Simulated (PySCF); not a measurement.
# U-r2SCAN/STO-3G run of CaCl (calcium monochloride)

What is the vertical doublet–quartet gap of CaCl (calcium monochloride) at U-r2SCAN/STO-3G? Input form: a Python script.

The results are computed with PySCF 2.14.0.

15 further runs of the same task are left out: 15 set aside as unsound or not needed.

## 1. Starting point

The species is CaCl (2 atoms), meant as a doublet with charge 0. As SMILES, `[Cl][Ca]`. The shape is that of a PBE0-D4/def2-TZVP optimisation.

Bond lengths: Cl1–Ca2 2.430 Å.

## 2. The energy at U-r2SCAN/STO-3G

File calc.py:

```python
from pyscf import gto, dft

system = gto.Mole()
system.atom = 'Cl -0.000000 0.000000 -0.032760; Ca 0.000000 -0.000000 2.397140'
system.verbose = 3
system.charge = 0
system.basis = 'sto-3g'
system.spin = 1
system.max_memory = 1860
system.build()

mf = dft.UKS(system, xc='r2scan')
mf.grids.level = 5
mf.conv_tol = 1e-10
mf.kernel()
if not mf.converged:
    mf = mf.newton().run(mf.mo_coeff, mf.mo_occ)

e_tot = mf.e_tot
print('E = %.10f Eh' % e_tot)
```

The run is started by

```console
OMP_NUM_THREADS=1 python calc.py
```

Standard output:

```text
WARN: HOMO -0.12294188993175 >= LUMO -0.122941889931748

converged SCF energy = -1125.92145167642  <S^2> = 0.75325677  2S+1 = 2.0032541
E = -1125.9214516764 Eh
```

Run time: 4.5 s. Hardware: 1 thread of Arm Neoverse V1, shared host; peak memory 0.2 GiB.

## 3. The quartet, same level

File job.py:

```python
from pyscf import gto, dft

mol = gto.M(
    atom='''
Cl     0.000000     0.000000    -0.032760
Ca     0.000000     0.000000     2.397140
''',
    basis='sto-3g',
    spin=3,
    max_memory=1860,
    verbose=4,
)

mf = dft.UKS(mol, xc='r2scan')
mf.grids.level = 5
mf.conv_tol = 1e-10
mf.kernel()
if not mf.converged:
    mf = mf.newton().run(mf.mo_coeff, mf.mo_occ)

e_final = mf.e_tot
print('E(%s) = %.9f' % ('R2SCAN', e_final))
```

The run is started by

```console
OMP_NUM_THREADS=1 python job.py
```

Standard output:

```text
PySCF version 2.14.0

[INPUT] num. atoms = 2
[INPUT] num. electrons = 37
[INPUT] charge = 0
[INPUT] spin (= nelec alpha-beta = 2S) = 3
[INPUT] symmetry False subgroup None
[INPUT] Mole.unit = angstrom
[INPUT] Symbol           X                Y                Z      unit          X                Y                Z       unit  Magmom
[INPUT]  1 Cl     0.000000000000   0.000000000000  -0.032760000000 AA    0.000000000000   0.000000000000  -0.061907427841 Bohr   0.0
[INPUT]  2 Ca     0.000000000000   0.000000000000   2.397140000000 AA    0.000000000000   0.000000000000   4.529938082240 Bohr   0.0

nuclear repulsion = 74.0443029395449
number of shells = 12
number of NR pGTOs = 66
number of NR cGTOs = 22
basis = sto-3g
ecp = {}

[... 35 lines left out ...]
[... the frontier-level lines of each cycle are left out ...]
[... 3 lines left out ...]
[... 11 lines left out ...]
[... 11 lines left out ...]
[... 11 lines left out ...]
[... 11 lines left out ...]
[... 11 lines left out ...]
[... 11 lines left out ...]
[... 11 lines left out ...]
[... 5 lines left out ...]

cycle= 16 E= -1125.67120075676  delta_E= -1.35e-09  |g|= 1.64e-05  |ddm|= 0.00693


cycle= 17 E= -1125.67120075655  delta_E= 2.1e-10  |g|= 3.65e-06  |ddm|= 0.00429


cycle= 18 E= -1125.67120075717  delta_E= -6.19e-10  |g|= 7.34e-07  |ddm|= 0.0032


cycle= 19 E= -1125.67120075734  delta_E= -1.7e-10  |g|= 2.97e-07  |ddm|= 0.00225


cycle= 20 E= -1125.67120075735  delta_E= -7.05e-12  |g|= 8.52e-08  |ddm|= 0.000391


Extra cycle  E= -1125.67120075734  delta_E= 1.14e-12  |g|= 1.55e-08  |ddm|= 7.33e-07
converged SCF energy = -1125.67120075734  <S^2> = 3.7503439  2S+1 = 4.0001719
E(R2SCAN) = -1125.671200757
```

Wall time 7.8 s (1 thread of Arm Neoverse V1, shared host); peak memory 0.2 GiB.

## 4. What came out

Level: U-r2SCAN/STO-3G.

```
                                        quantity           value
                           doublet: total energy  -1125.92145 Eh
                          doublet: dipole moment          4.21 D
     doublet: HOMO energy (highest over α and β)        -2.68 eV
      doublet: LUMO energy (lowest over α and β)        -0.78 eV
                                   doublet: ⟨S²⟩           0.753
                           quartet: total energy  -1125.67120 Eh
                          quartet: dipole moment          2.66 D
                                   quartet: ⟨S²⟩           3.750
vertical energy of the quartet above the doublet        6.810 eV
```

At this shape the quartet lies 6.81 eV (157 kcal/mol) above the doublet. In a minimal basis such a difference can be off by several eV, whatever the method.
